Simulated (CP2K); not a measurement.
# PM6 run of C2H7FSi (SMILES FCC[SiH3])

What is the vertical electron affinity of C2H7FSi at PM6? 

Program for the calculation: CP2K 2026.2.

2 further runs of the same task are left out: 1 that didn't finish, 1 set aside as unsound or not needed.

## 1. The molecule

The species is C2H7FSi (11 atoms), meant as a singlet with charge 0. As SMILES, `FCC[SiH3]`. The shape is that of a GFN2-xTB optimisation. This is one conformer, not always the lowest.

Bond lengths: F1–C2 1.377 Å, C2–C3 1.517 Å, C3–Si4 1.909 Å, C2–H5 1.095 Å, C2–H6 1.097 Å, C3–H7 1.090 Å, C3–H8 1.091 Å, Si4–H9 1.459 Å, Si4–H10 1.466 Å, Si4–H11 1.464 Å. Some angles: F1–C2–C3 110.6°, C2–C3–Si4 112.6°, F1–C2–H5 106.3°, F1–C2–H6 106.2°, C3–C2–H5 111.6°, C3–C2–H6 112.3°, C2–C3–H7 107.7°, C2–C3–H8 108.6°, Si4–C3–H7 110.7°, Si4–C3–H8 110.0°.

## 2. Energy and forces at PM6

Contents of qs.inp:

```
&GLOBAL
  PROJECT_NAME qs
  RUN_TYPE ENERGY_FORCE
  PRINT_LEVEL MEDIUM
&END GLOBAL

&FORCE_EVAL
  METHOD QUICKSTEP
  &DFT
    &QS
      METHOD PM6
      EPS_DEFAULT 1.0E-10
      &SE
        &COULOMB
          CUTOFF [angstrom] 50
          RC_RANGE [angstrom] 0
        &END COULOMB
        &EXCHANGE
          CUTOFF [angstrom] 50
          RC_RANGE [angstrom] 0
        &END EXCHANGE
      &END SE
    &END QS
    &POISSON
      PERIODIC NONE
      POISSON_SOLVER ANALYTIC
    &END POISSON
    &SCF
      SCF_GUESS ATOMIC
      EPS_SCF 1.0E-06
      MAX_SCF 80
      &DIAGONALIZATION
        ALGORITHM STANDARD
      &END DIAGONALIZATION
      &MIXING
        METHOD DIRECT_P_MIXING
        ALPHA 0.4
      &END MIXING
    &END SCF
    ! extra output
    &PRINT
      &MOMENTS
        PERIODIC F
        REFERENCE COM
        MAX_MOMENT 1
      &END MOMENTS
      &MO ON
        ENERGIES T
        OCCUPATION_NUMBERS T
        NDIGITS 6
        &EACH
          QS_SCF 0
        &END EACH
        ADD_LAST NUMERIC
      &END MO
      &HIRSHFELD OFF
      &END HIRSHFELD
    &END PRINT
  &END DFT
  &SUBSYS
    ! box in angstrom
    &CELL
      ABC 15.4 16.2 15.9
      PERIODIC NONE
    &END CELL
    &COORD
      F     -1.226680     1.326970     0.904950
      C      0.131100     1.189520     0.723520
      C      0.491830    -0.262450     0.474870
      Si    -0.401070    -0.988870    -1.048100
      H      0.392890     1.821740    -0.131410
      H      0.602110     1.585820     1.630980
      H      1.573190    -0.318700     0.351420
      H      0.241760    -0.841310     1.365020
      H     -1.846280    -0.899050    -0.868910
      H      0.022040    -0.227970    -2.227360
      H      0.019090    -2.385720    -1.174980
    &END COORD
    &TOPOLOGY
      &CENTER_COORDINATES
      &END CENTER_COORDINATES
    &END TOPOLOGY
  &END SUBSYS
  ! extra output
  &PRINT
    &FORCES ON
    &END FORCES
  &END PRINT
&END FORCE_EVAL
```

Launch:

```
OMP_NUM_THREADS=1 cp2k.psmp -i qs.inp -o qs.out
```

What it wrote:

```text
CP2K| version string:                                       CP2K version 2026.2
[...]
 GLOBAL| Method name                                                        CP2K
[...]
 GLOBAL| Run type                                                   ENERGY_FORCE
[...]
                             - Atoms:                                         11
[...]
                             - Spherical basis functions:                     28
[...]
 Number of electrons:                                                         26
[...]
     1 P_Mix/Diag. 0.40E+00    0.0     0.78601696       -26.4186131438 -2.64E+01
[...]
    18 DIIS/Diag.  0.26E-06    0.0     0.00000044       -32.5016159810 -5.05E-12
  *** SCF run converged in    18 steps ***
  Core-core repulsion energy [eV]:                           1637.29248434905026
  Core Hamiltonian energy [eV]:                             -1428.81358100019293
  Two-electron integral energy [eV]:                        -2185.78570353190844
  Electronic energy [eV]:                                   -2521.70643276614737
  Total energy [eV]:                                         -884.41394841709689
  Atomic reference energy [eV]:                               881.87357728347422
  Heat of formation [kcal/mol]:                               -58.58235467915174
[...]
 SE_DIPOLE| Moment [Debye]         -1.69952423       0.30463097       0.14199903
 SE_DIPOLE| Derivative [a.u.]       0.00000000       0.00000000       0.00000000
 ENERGY| Total FORCE_EVAL ( QS ) energy [hartree]            -32.501615980990202
 FORCES| Atomic forces [hartree/bohr]
 FORCES|   Atom     x               y               z               |f|
 FORCES|      1 -1.44002089E-03  2.65984536E-04  1.46281475E-03   2.06983935E-03
 FORCES|      2 -3.89669627E-03  1.34756199E-03 -2.37482040E-03   4.75814429E-03
 FORCES|      3 -1.30417701E-02  3.23676438E-03 -1.15228503E-02   1.77014262E-02
 FORCES|      4  1.08989052E-02  6.62848312E-03  1.37763992E-02   1.87753055E-02
 FORCES|      5  1.53959515E-03  6.97852764E-03 -5.10139698E-03   8.78034466E-03
 FORCES|      6  2.21094397E-03  1.85182646E-03  5.28715372E-03   6.02258490E-03
 FORCES|      7  1.11000328E-02 -4.67927478E-03 -1.34537736E-03   1.21209067E-02
 FORCES|      8 -8.13807982E-04 -9.92781984E-03  8.27952057E-03   1.29527739E-02
 FORCES|      9 -7.18531320E-03 -1.19648924E-03 -1.14408406E-03   7.37355007E-03
 FORCES|     10  2.25726218E-04  1.13024946E-03 -5.42255751E-03   5.54369426E-03
 FORCES|     11  4.02405144E-04 -5.63581373E-03 -1.89480162E-03   5.95941268E-03
 FORCES| Sum     2.12330153E-15  2.22044605E-16 -7.56339436E-16
 FORCES| Total atomic force                                       2.26489791E-15
[...]
```

It took 0.47 s on 1 thread of Arm Neoverse N1, shared host; peak memory 0.14 GiB.

## 3. The doublet anion at the same level

Contents of gas.inp:

```
&GLOBAL
  PROJECT gas
  RUN_TYPE ENERGY_FORCE
  PRINT_LEVEL MEDIUM
&END

&FORCE_EVAL
  METHOD QUICKSTEP
  &DFT
    CHARGE -1
    MULTIPLICITY 2
    UNRESTRICTED_KOHN_SHAM T
    &QS
      METHOD PM6
      EPS_DEFAULT 1.0E-10
      &SE
        &COULOMB
          CUTOFF [angstrom] 50
          RC_RANGE [angstrom] 0
        &END
        &EXCHANGE
          CUTOFF [angstrom] 50
          RC_RANGE [angstrom] 0
        &END
      &END
    &END
    &POISSON
      PERIODIC NONE
      POISSON_SOLVER ANALYTIC
    &END
    ! SCF settings
    &SCF
      SCF_GUESS ATOMIC
      EPS_SCF 1.0E-06
      MAX_SCF 100
      &DIAGONALIZATION
        ALGORITHM STANDARD
      &END
      &MIXING
        METHOD DIRECT_P_MIXING
        ALPHA 0.4
      &END
    &END
    ! extra output
    &PRINT
      &MOMENTS
        PERIODIC F
        REFERENCE COM
        MAX_MOMENT 1
      &END
      &MO ON
        ENERGIES T
        OCCUPATION_NUMBERS T
        NDIGITS 6
        &EACH
          QS_SCF 0
        &END
        ADD_LAST NUMERIC
      &END
      &HIRSHFELD OFF
      &END
    &END
  &END
  ! structure
  &SUBSYS
    &CELL
      ABC [angstrom] 15.4 16.2 15.9
      PERIODIC NONE
    &END
    &COORD
      F     -1.226680     1.326970     0.904950
      C      0.131100     1.189520     0.723520
      C      0.491830    -0.262450     0.474870
      Si    -0.401070    -0.988870    -1.048100
      H      0.392890     1.821740    -0.131410
      H      0.602110     1.585820     1.630980
      H      1.573190    -0.318700     0.351420
      H      0.241760    -0.841310     1.365020
      H     -1.846280    -0.899050    -0.868910
      H      0.022040    -0.227970    -2.227360
      H      0.019090    -2.385720    -1.174980
    &END
    &TOPOLOGY
      &CENTER_COORDINATES
      &END
    &END
  &END
  &PRINT
    &FORCES ON
    &END
  &END
&END
```

Launch:

```
OMP_NUM_THREADS=1 cp2k.psmp gas.inp > gas.out
```

What it wrote:

```text
CP2K| version string:                                       CP2K version 2026.2
[...]
 GLOBAL| Method name                                                        CP2K
[...]
 GLOBAL| Run type                                                   ENERGY_FORCE
[...]
                             - Atoms:                                         11
[...]
                             - Spherical basis functions:                     28
[...]
 Number of electrons:                                                         14
[...]
     1 P_Mix/Diag. 0.40E+00    0.0     0.41961871       -26.5746327209 -2.66E+01
[...]
    25 DIIS/Diag.  0.10E-06    0.0     0.00000071       -32.4932873630 -5.79E-12
  *** SCF run converged in    25 steps ***
  Core-core repulsion energy [eV]:                           1637.29248434905026
  Core Hamiltonian energy [eV]:                             -1451.28106194980364
  Two-electron integral energy [eV]:                        -2140.39747518958211
  Electronic energy [eV]:                                   -2521.47979954459470
  Total energy [eV]:                                         -884.18731519554456
  Atomic reference energy [eV]:                               881.87357728347422
  Heat of formation [kcal/mol]:                               -53.35606801916904
[...]
 SE_DIPOLE| Moment [Debye]         -2.18641714      -4.61129911      -4.88459349
 SE_DIPOLE| Derivative [a.u.]       0.00000000       0.00000000       0.00000000
 ENERGY| Total FORCE_EVAL ( QS ) energy [hartree]            -32.493287362985114
 FORCES| Atomic forces [hartree/bohr]
 FORCES|   Atom     x               y               z               |f|
 FORCES|      1 -4.69609114E-03  3.76495216E-03  3.80078657E-03   7.11857537E-03
 FORCES|      2  8.21769489E-04 -6.92030138E-03 -5.77400284E-03   9.05013730E-03
 FORCES|      3 -5.27885510E-03  1.03562441E-02  2.00175104E-03   1.17951308E-02
 FORCES|      4  3.44486620E-03 -1.71808604E-03 -2.60742795E-03   4.64947345E-03
 FORCES|      5  6.50359347E-04  5.90521788E-03 -4.50213087E-03   7.45410946E-03
 FORCES|      6  7.22366835E-04  2.19987947E-03  4.64370030E-03   5.18895327E-03
 FORCES|      7  5.95088214E-03 -4.99695726E-03 -3.24252883E-03   8.42001029E-03
 FORCES|      8 -1.38842140E-03 -8.55907343E-03  2.70419675E-03   9.08284823E-03
 FORCES|      9 -8.64988551E-03  1.63068878E-03  4.53477953E-03   9.90171150E-03
 FORCES|     10  4.14188392E-03  5.71610834E-03 -4.06868956E-03   8.14759668E-03
 FORCES|     11  4.28112522E-03 -7.37867263E-03  2.50956587E-03   8.89217430E-03
 FORCES| Sum    -2.77555756E-17  1.17961196E-15 -2.42861287E-16
 FORCES| Total atomic force                                       1.20467272E-15
[...]
```

Wall time 0.52 s (1 thread of Arm Neoverse N1, shared host); peak memory 0.14 GiB.

## 4. Results

Level: PM6.

| quantity | value |
| --- | --- |
| singlet C2H7FSi: total energy | -32.50162 Eh |
| singlet C2H7FSi: dipole moment | 1.73 D |
| singlet C2H7FSi: HOMO energy | -10.71 eV |
| singlet C2H7FSi: heat of formation at this unrelaxed shape | -58.6 kcal/mol |
| singlet C2H7FSi: largest force on an atom | 0.965 eV/Å |
| doublet anion: total energy | -32.49329 Eh |
| doublet anion: HOMO energy (highest over α and β) | 0.05 eV |
| doublet anion: heat of formation at this unrelaxed shape | -53.4 kcal/mol |
| doublet anion: largest force on an atom | 0.607 eV/Å |
| vertical electron affinity (to the doublet anion) | -0.227 eV |

In words: The anion lies 0.23 eV (5.2 kcal/mol) above the neutral: the electron isn't bound at this level. The largest force (singlet C2H7FSi) is 0.97 eV/Å: the shape isn't a stationary point for this species at this level. The HOMO (doublet anion) lies at positive energy, 0.05 eV: the electron is unbound at this level or held by a compact basis; values depend on the basis.
